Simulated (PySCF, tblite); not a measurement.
# C6H10AlBrSi: geometry, infrared bands and NMR shifts

Aim: predict the infrared bands and NMR shifts of C6H10AlBrSi (`CC#C[C]1([AlH][Br])C[SiH2]C1`).

The runs use tblite 0.8.0 and PySCF 2.14.0, with density-fitted response routines of our own; the level of theory stands in each step. All values are computed, except where a source is named. Atoms are numbered from 0 throughout.

## 1. Starting geometry

19 atoms, charge 0, multiplicity 1; geometry from: force field or distance geometry start.

Bonds of the start (Å): C0–C1 1.48, C1–C2 1.20, C2–C3 1.47, C3–Al4 2.00, Al4–Br5 2.40, C3–C6 1.53, C6–Si7 1.86, Si7–C8 1.88, C8–C3 1.47, C0–H9 1.10, C0–H10 1.10, C0–H11 1.12, Al4–H12 1.62, C6–H13 1.09, C6–H14 1.11, Si7–H15 1.45, Si7–H16 1.45, C8–H17 1.09, C8–H18 1.12.

## 2. Geometry optimisation with GFN2-xTB

Job settings and geometry (Å):

```
{"job": {"kind": "relax", "xc": "GFN2-xTB", "basis": "xTB"}, "charge": 0, "multiplicity": 1}
C      3.645700     0.284300    -0.250100
C      2.168000     0.195000    -0.137400
C      0.983600     0.097100    -0.006400
C     -0.477900     0.000500     0.132000
Al    -1.117600     0.670000     1.902900
Br    -1.883200     2.931700     2.093800
C     -0.997700    -1.419700    -0.114700
Si    -2.615300    -0.622500    -0.550700
C     -1.180300     0.472600    -1.064500
H      3.987900     1.246000     0.152600
H      3.886800     0.086400    -1.303200
H      4.129900    -0.528200     0.357400
H     -0.229300     0.186100     3.165700
H     -0.966600    -1.996100     0.813600
H     -0.411000    -1.821500    -0.964500
H     -3.353100    -1.227400    -1.639100
H     -3.386100    -0.084300     0.555100
H     -1.452800     1.523900    -1.166500
H     -0.741000     0.015300    -1.983800
```

Command:

```
$ OMP_NUM_THREADS=1 python probes_run.py task.json out
```

This one command runs all jobs of the session in turn.

What it wrote:

```text
step      E/eV     max force
  0    -673.49413    3.391
  1    -673.82222    3.836
  2    -673.98147    5.003
  3    -674.22401    1.012
  4    -674.33594    1.064
  5    -674.45133    1.061
  6    -674.49780    0.473
  7    -674.52512    0.352
  8    -674.54288    0.426
  9    -674.56452    0.489
 10    -674.58275    0.348
 11    -674.59899    0.276
 12    -674.61176    0.234
 13    -674.62131    0.276
 14    -674.62843    0.267
 15    -674.63484    0.225
 16    -674.64264    0.266
 17    -674.65291    0.312
 18    -674.66331    0.232
 19    -674.67039    0.177
 20    -674.67435    0.139
 21    -674.67763    0.158
 22    -674.68113    0.145
 23    -674.68426    0.114
 24    -674.68687    0.111
 25    -674.68941    0.123
 26    -674.69226    0.135
 27    -674.69517    0.116
 28    -674.69773    0.101
 29    -674.69997    0.104
 30    -674.70247    0.162
 31    -674.70559    0.172
 32    -674.70867    0.104
 33    -674.71102    0.095
 34    -674.71284    0.115
 35    -674.71461    0.152
 36    -674.71647    0.128
 37    -674.71820    0.111
 38    -674.71977    0.096
 39    -674.72157    0.161
 40    -674.72402    0.197
 41    -674.72697    0.168
 42    -674.72966    0.140
 43    -674.73196    0.148
 44    -674.73429    0.149
 45    -674.73713    0.182
 46    -674.74096    0.171
 47    -674.74516    0.141
 48    -674.74824    0.158
 49    -674.75027    0.142
 50    -674.75213    0.107
 51    -674.75438    0.103
 52    -674.75675    0.105
 53    -674.76151    0.165
 54    -674.76626    0.177
 55    -674.77185    0.193
 56    -674.77722    0.185
 57    -674.78086    0.217
 58    -674.78469    0.181
 59    -674.78756    0.132
 60    -674.79051    0.135
 61    -674.79144    0.097
 62    -674.79296    0.098
 63    -674.79418    0.106
 64    -674.79568    0.097
 65    -674.79755    0.106
 66    -674.79912    0.073
 67    -674.80006    0.061
 68    -674.80067    0.084
 69    -674.80126    0.083
 70    -674.80188    0.049
 71    -674.80242    0.072
 72    -674.80287    0.046
 73    -674.80327    0.066
 74    -674.80363    0.073
 75    -674.80420    0.056
 76    -674.80477    0.061
 77    -674.80525    0.048
 78    -674.80556    0.042
 79    -674.80582    0.038
 80    -674.80620    0.049
 81    -674.80684    0.059
 82    -674.80773    0.061
 83    -674.80867    0.072
 84    -674.80901    0.074
 85    -674.80981    0.085
 86    -674.81027    0.080
 87    -674.81188    0.068
 88    -674.81253    0.069
 89    -674.81353    0.074
 90    -674.81436    0.086
 91    -674.81514    0.075
 92    -674.81572    0.051
 93    -674.81592    0.054
 94    -674.81626    0.056
 95    -674.81648    0.045
 96    -674.81699    0.048
 97    -674.81728    0.045
 98    -674.81768    0.060
 99    -674.81820    0.064
100    -674.81856    0.043
101    -674.81888    0.041
102    -674.81918    0.043
103    -674.81956    0.051
104    -674.82001    0.055
105    -674.82045    0.087
106    -674.82081    0.043
107    -674.82111    0.055
108    -674.82145    0.062
109    -674.82182    0.049
110    -674.82234    0.068
111    -674.82277    0.052
112    -674.82302    0.033
113    -674.82320    0.027
114    -674.82336    0.031
115    -674.82357    0.045
116    -674.82387    0.059
117    -674.82433    0.065
118    -674.82490    0.055
119    -674.82534    0.046
120    -674.82553    0.036
121    -674.82571    0.032
122    -674.82584    0.023
123    -674.82606    0.020
124    -674.82618    0.024
125    -674.82629    0.024
126    -674.82639    0.024
127    -674.82653    0.026
128    -674.82671    0.027
129    -674.82691    0.030
130    -674.82709    0.036
131    -674.82734    0.040
132    -674.82763    0.042
133    -674.82797    0.040
134    -674.82834    0.042
135    -674.82878    0.047
136    -674.82923    0.041
137    -674.82962    0.035
138    -674.82984    0.032
139    -674.82999    0.033
140    -674.83015    0.032
141    -674.83040    0.031
142    -674.83070    0.037
143    -674.83096    0.034
144    -674.83119    0.040
145    -674.83144    0.033
146    -674.83173    0.046
147    -674.83190    0.033
148    -674.83208    0.040
149    -674.83222    0.023
150    -674.83237    0.024
151    -674.83246    0.032
152    -674.83263    0.037
153    -674.83279    0.031
154    -674.83294    0.018
155    -674.83304    0.019
156    -674.83311    0.015
157    -674.83317    0.018
158    -674.83321    0.017
159    -674.83326    0.016
160    -674.83331    0.016
161    -674.83337    0.019
162    -674.83348    0.026
163    -674.83362    0.026
164    -674.83377    0.026
165    -674.83393    0.026
166    -674.83410    0.027
167    -674.83415    0.041
168    -674.83434    0.032
169    -674.83443    0.019
170    -674.83456    0.016
171    -674.83463    0.024
172    -674.83484    0.040
173    -674.83509    0.051
174    -674.83538    0.048
175    -674.83551    0.110
176    -674.83593    0.045
177    -674.83621    0.029
178    -674.83659    0.031
179    -674.83690    0.033
180    -674.83713    0.040
181    -674.83730    0.032
182    -674.83747    0.077
183    -674.83766    0.054
184    -674.83794    0.041
185    -674.83812    0.031
186    -674.83842    0.031
187    -674.83876    0.036
188    -674.83907    0.036
189    -674.83934    0.033
190    -674.83953    0.026
191    -674.83967    0.022
192    -674.83977    0.018
193    -674.83984    0.017
194    -674.83990    0.015
195    -674.83993    0.011
196    -674.83996    0.009
```

Relaxation path: (not every step is listed)

| step | energy from step 0 (eV) | largest force (eV/Å) |
| --- | --- | --- |
| 0 | 0.0000 | 3.3911 |
| 1 | -0.3281 | 3.8356 |
| 2 | -0.4873 | 5.0031 |
| 3 | -0.7299 | 1.0122 |
| 4 | -0.8418 | 1.0639 |
| 5 | -0.9572 | 1.0610 |
| 6 | -1.0037 | 0.4725 |
| 7 | -1.0310 | 0.3523 |
| 8 | -1.0487 | 0.4263 |
| 26 | -1.1981 | 0.1347 |
| 44 | -1.2402 | 0.1491 |
| 62 | -1.2988 | 0.0982 |
| 80 | -1.3121 | 0.0485 |
| 98 | -1.3235 | 0.0603 |
| 116 | -1.3297 | 0.0585 |
| 134 | -1.3342 | 0.0425 |
| 152 | -1.3385 | 0.0365 |
| 170 | -1.3404 | 0.0163 |
| 188 | -1.3449 | 0.0360 |
| 191 | -1.3455 | 0.0217 |
| 192 | -1.3456 | 0.0177 |
| 193 | -1.3457 | 0.0169 |
| 194 | -1.3458 | 0.0147 |
| 195 | -1.3458 | 0.0114 |
| 196 | -1.3458 | 0.0094 |

Close pairs (by a distance rule), those that changed most:

| bond | before (Å) | after (Å) | change (Å) |
| --- | --- | --- | --- |
| Al4–Br5 | 2.395 | 2.256 | -0.140 |
| C3–C8 | 1.466 | 1.561 | +0.096 |
| Al4–H12 | 1.618 | 1.538 | -0.080 |
| C6–Si7 | 1.855 | 1.909 | +0.054 |
| C0–C1 | 1.485 | 1.448 | -0.037 |
| C0–H11 | 1.124 | 1.091 | -0.034 |
| Si7–C8 | 1.877 | 1.908 | +0.031 |
| C8–H18 | 1.117 | 1.090 | -0.026 |

The next job starts from the end point, and lists it.

## 3. Infrared spectrum with GFN2-xTB

Job settings and geometry (Å):

```
{"job": {"kind": "ir", "xc": "GFN2-xTB", "basis": "xTB"}, "charge": 0, "multiplicity": 1}
C      3.456496     0.295996    -0.464559
C      2.029715     0.244958    -0.222532
C      0.845401     0.187119    -0.008650
C     -0.586680     0.138518     0.219184
Al    -0.667832     0.949410     2.051184
Br     0.299770     2.871720     2.727367
C     -1.133636    -1.313538     0.360755
Si    -2.349022    -1.028914    -1.083662
C     -1.398254     0.623834    -1.023185
H      3.857531     1.257678    -0.143859
H      3.664502     0.164006    -1.526851
H      3.956259    -0.497274     0.092390
H     -1.396458     0.164772     3.155550
H     -1.590224    -1.498389     1.341790
H     -0.365933    -2.073046     0.212125
H     -2.143845    -1.857794    -2.270377
H     -3.760452    -0.966792    -0.698164
H     -1.979390     1.530039    -0.849271
H     -0.747751     0.816947    -1.876694
```

What it wrote:

```text
mode    cm-1     km/mol
  1      13.4      0.02
  2      17.4      0.25
  3      28.6      0.36
  4      53.5      1.33
  5      75.6      3.81
  6     106.9      2.15
  7     142.7      2.02
  8     159.9      5.78
  9     243.4      4.29
 10     269.8      1.87
 11     317.9     19.53
 12     369.9      7.10
 13     390.9    102.09
 14     434.0     27.13
 15     446.6      1.40
 16     453.6      0.86
 17     472.8      4.15
 18     604.2     41.96
 19     618.2    162.15
 20     656.6    434.31
 21     699.7     14.60
 22     702.6     47.61
 23     723.8     86.01
 24     760.7    268.86
 25     814.3     59.88
 26     824.7     58.02
 27     961.4      5.52
 28    1015.7      4.14
 29    1026.5      5.98
 30    1030.9      6.77
 31    1049.9      0.96
 32    1103.1      2.93
 33    1165.6     11.90
 34    1173.2     27.94
 35    1230.6     40.15
 36    1392.5      2.03
 37    1455.3      2.84
 38    1457.9      3.67
 39    1459.7      4.40
 40    1469.0      1.37
 41    1806.5    310.17
 42    2253.5    356.65
 43    2273.4    358.92
 44    2350.1      6.11
 45    2875.1     25.66
 46    2963.1     33.03
 47    2980.4     23.90
 48    2985.5     14.20
 49    2992.0     25.92
 50    2994.8     26.04
 51    3003.9     35.53
```

The strongest bands and the atoms that carry them (share of the mass-weighted mode):

| cm⁻¹ | km/mol | atoms |
| --- | --- | --- |
| 391 | 102.1 | H12 68 %, Al4 19 % |
| 618 | 162.2 | H15 41 %, H16 39 % |
| 657 | 434.3 | H12 45 %, Al4 25 % |
| 724 | 86.0 | Si7 31 %, C8 26 %, C6 24 % |
| 761 | 268.9 | H16 45 %, H15 45 % |
| 1806 | 310.2 | H12 96 % |
| 2254 | 356.6 | H16 96 % |
| 2273 | 358.9 | H15 96 % |

## 4. Shielding tensors: PBE0/pcSseg-1

Settings changed since step 3:

```diff
@@ -1,2 +1,2 @@
-{"job": {"kind": "ir", "xc": "GFN2-xTB", "basis": "xTB"}, "charge": 0, "multiplicity": 1}
+{"job": {"kind": "nmr", "xc": "PBE0", "basis": "pcSseg-1"}, "charge": 0, "multiplicity": 1}
 C      3.456496     0.295996    -0.464559
```

Method: GIAO PBE0/pcSseg-1 NMR shielding, non-relativistic, gas phase.

What it wrote:

```text
coarse grid: 75896 points
cycle   1  E = -3339.4908508549  dE = -2.239e-01  |g| = 8.204e-01  |ddm| = 4.564e+00
cycle   2  E = -3339.4738033488  dE =  1.705e-02  |g| = 6.239e-01  |ddm| = 1.287e+00
cycle   3  E = -3339.5528843531  dE = -7.908e-02  |g| = 2.276e-01  |ddm| = 9.514e-01
cycle   4  E = -3339.5646641602  dE = -1.178e-02  |g| = 9.562e-02  |ddm| = 3.030e-01
cycle   5  E = -3339.5668028611  dE = -2.139e-03  |g| = 2.786e-02  |ddm| = 1.021e-01
cycle   6  E = -3339.5669684092  dE = -1.655e-04  |g| = 5.808e-03  |ddm| = 2.375e-02
cycle   7  E = -3339.5669764854  dE = -8.076e-06  |g| = 1.384e-03  |ddm| = 8.199e-03
final grid: 157864 points
cycle   8  E = -3339.5670200931  dE =  1.743e-07  |g| = 1.692e-03  |ddm| = 5.596e-03
cycle   9  E = -3339.5670194425  dE =  6.505e-07  |g| = 2.349e-03  |ddm| = 5.233e-03
cycle  10  E = -3339.5670207533  dE = -1.311e-06  |g| = 4.216e-04  |ddm| = 2.836e-03
cycle  11  E = -3339.5670207965  dE = -4.312e-08  |g| = 5.552e-05  |ddm| = 3.981e-04
cycle  12  E = -3339.5670207972  dE = -7.467e-10  |g| = 9.495e-06  |ddm| = 6.809e-05
converged SCF energy = -3339.5670207972

GIAO shielding tensors (ppm)
atom      isotropic    diamagn.    paramagn.     s11        s22        s33       span
  0 C      181.165     254.619     -73.454    173.002    174.853    195.641     22.639
  1 C       93.321     270.838    -177.517     24.037     31.486    224.440    200.404
  2 C       93.859     261.864    -168.006     -4.728      9.130    277.173    281.901
  3 C      164.280     251.163     -86.883    149.756    167.135    175.949     26.193
  4 Al     345.134     795.275    -450.141    328.811    347.585    359.007     30.196
  5 Br    2556.583    3125.640    -569.057   2187.177   2608.588   2873.985    686.808
  6 C      165.819     251.655     -85.837    140.069    156.745    200.642     60.573
  7 Si     384.859     880.394    -495.535    348.920    377.463    428.195     79.275
  8 C      163.887     248.421     -84.534    135.653    153.249    202.758     67.105
  9 H       29.521      28.880       0.642     23.706     28.662     36.195     12.489
 10 H       29.533      29.587      -0.054     24.033     27.836     36.730     12.697
 11 H       29.596      29.476       0.120     24.555     27.773     36.461     11.906
 12 H       26.518      29.242      -2.724     22.172     25.446     31.937      9.764
 13 H       29.425      31.658      -2.233     25.693     28.145     34.436      8.742
 14 H       30.022      31.315      -1.294     26.435     28.631     34.999      8.564
 15 H       26.669      28.920      -2.250     23.765     24.330     31.913      8.148
 16 H       26.881      29.133      -2.253     24.082     24.772     31.787      7.705
 17 H       29.549      30.274      -0.724     25.276     28.240     35.132      9.856
 18 H       29.768      30.660      -0.892     26.465     28.555     34.284      7.819
```

Run time: 1.9 min. Hardware: 1 thread of Arm Neoverse N1, shared host; peak memory 1.2 GiB.

The references, computed at this level on geometries of the same kind, shield at (ppm): 1H TMS 31.72, 13C TMS 186.9, 29Si TMS 349.2, 27Al AlH4- 490.0, 79Br HBr 2622. Their shielding less the atom's gives the shift. The references are single molecules in the gas phase. Shifts against hydride references such as AlH4− lie on their own scale. Atoms listed in one row are averaged.

| atoms | environment | σ (ppm) | δ (ppm) |
| --- | --- | --- | --- |
| C1 | alkyne carbon | 93.3 | 93.6 |
| C2 | alkyne carbon | 93.9 | 93.1 |
| C3 | propargylic fully substituted sp3 carbon bonded to Al | 164.3 | 22.6 |
| C6, C8 | sp3 CH2 bonded to Si | 164.9 | 22.1 |
| C0 | propargylic methyl carbon | 181.2 | 5.8 |
| H12 | hydrogen on an aluminium bonded to C, Br | 26.52 | 5.20 |
| H15 | hydrogen on a silicon bonded to 2 C, in a 4-membered ring | 26.67 | 5.05 |
| H16 | hydrogen on a silicon bonded to 2 C, in a 4-membered ring | 26.88 | 4.84 |
| H13, H17 | hydrogen on an sp3 CH2 bonded to Si | 29.49 | 2.23 |
| H9, H10, H11 | hydrogen on a propargylic methyl carbon | 29.55 | 2.17 |
| H14, H18 | hydrogen on an sp3 CH2 bonded to Si | 29.89 | 1.82 |
| Al4 | aluminium bonded to C, Br, H | 345.1 | 144.8 |
| Br5 | bromine bonded to Al | 2557 | 65 |
| Si7 | silicon bonded to 2 C, 2 H, in a 4-membered ring | 384.9 | -35.7 |

Charges from the same density, by scheme (e):

| atoms | Mulliken | IAO | Hirshfeld | ESP fit |
| --- | --- | --- | --- | --- |
| C0 | -0.19 | -0.43 | -0.10 | -0.58 |
| C1 | -0.37 | -0.07 | -0.05 | 0.27 |
| C2 | 0.26 | -0.09 | -0.08 | -0.56 |
| C3 | -0.84 | -0.30 | -0.10 | 0.35 |
| Al4 | 0.97 | 0.82 | 0.49 | 0.62 |
| Br5 | -0.39 | -0.28 | -0.19 | -0.27 |
| C6, C8 | -0.37 | -0.53 | -0.16 | -0.41 |
| Si7 | 0.63 | 0.75 | 0.36 | 0.50 |

Mayer bond orders: C0–C1 1.25, C1–C2 2.54, C2–C3 0.85, C3–Al4 0.76, Al4–Br5 0.99, C3–C6 0.94, C6–Si7 0.92, Si7–C8 0.93, C8–C3 0.97.

Ring of atoms C3, C6, Si7, C8: NICS(0) 1.4, NICS(1) 0.0, NICS(1)zz 7.1 ppm (means of both faces).

## 5. Summary of results

| quantity | value |
| --- | --- |
| strongest single infrared mode (GFN2-xTB) | 657 cm⁻¹, 434 km/mol |
| zero-point energy (GFN2-xTB) | 81.3 kcal/mol |
| 13C shifts against TMS (PBE0/pcSseg-1, means over atoms taken as alike) | 93.6, 93.1, 22.6, 22.1, 5.8 ppm |
| 1H shifts against TMS (PBE0/pcSseg-1, means over atoms taken as alike) | 5.20, 5.05, 4.84, 2.23, 2.17, 1.82 ppm |
| 27Al shifts against AlH4- (PBE0/pcSseg-1) | 144.8 ppm |
| 79Br shifts against HBr (PBE0/pcSseg-1) | 65 ppm |
| 29Si shifts against TMS (PBE0/pcSseg-1) | -35.7 ppm |

In words: The optimisation took 196 steps and gained 1.346 eV; among the close pairs (by a distance rule), Al4–Br5 changed most, from 2.395 to 2.256 Å. No mode is imaginary among the 51: a minimum at this level. GFN2-xTB is a fitted tight-binding method: band positions and strengths are rough. Its intensities can rank the bands wrongly. At PBE0/pcSseg-1: Shielding is most anisotropic at Br5 (span 687 ppm, paramagnetic term -569 ppm). Spin-orbit coupling is left out, which matters for shieldings and couplings at and beside the heavy atoms.
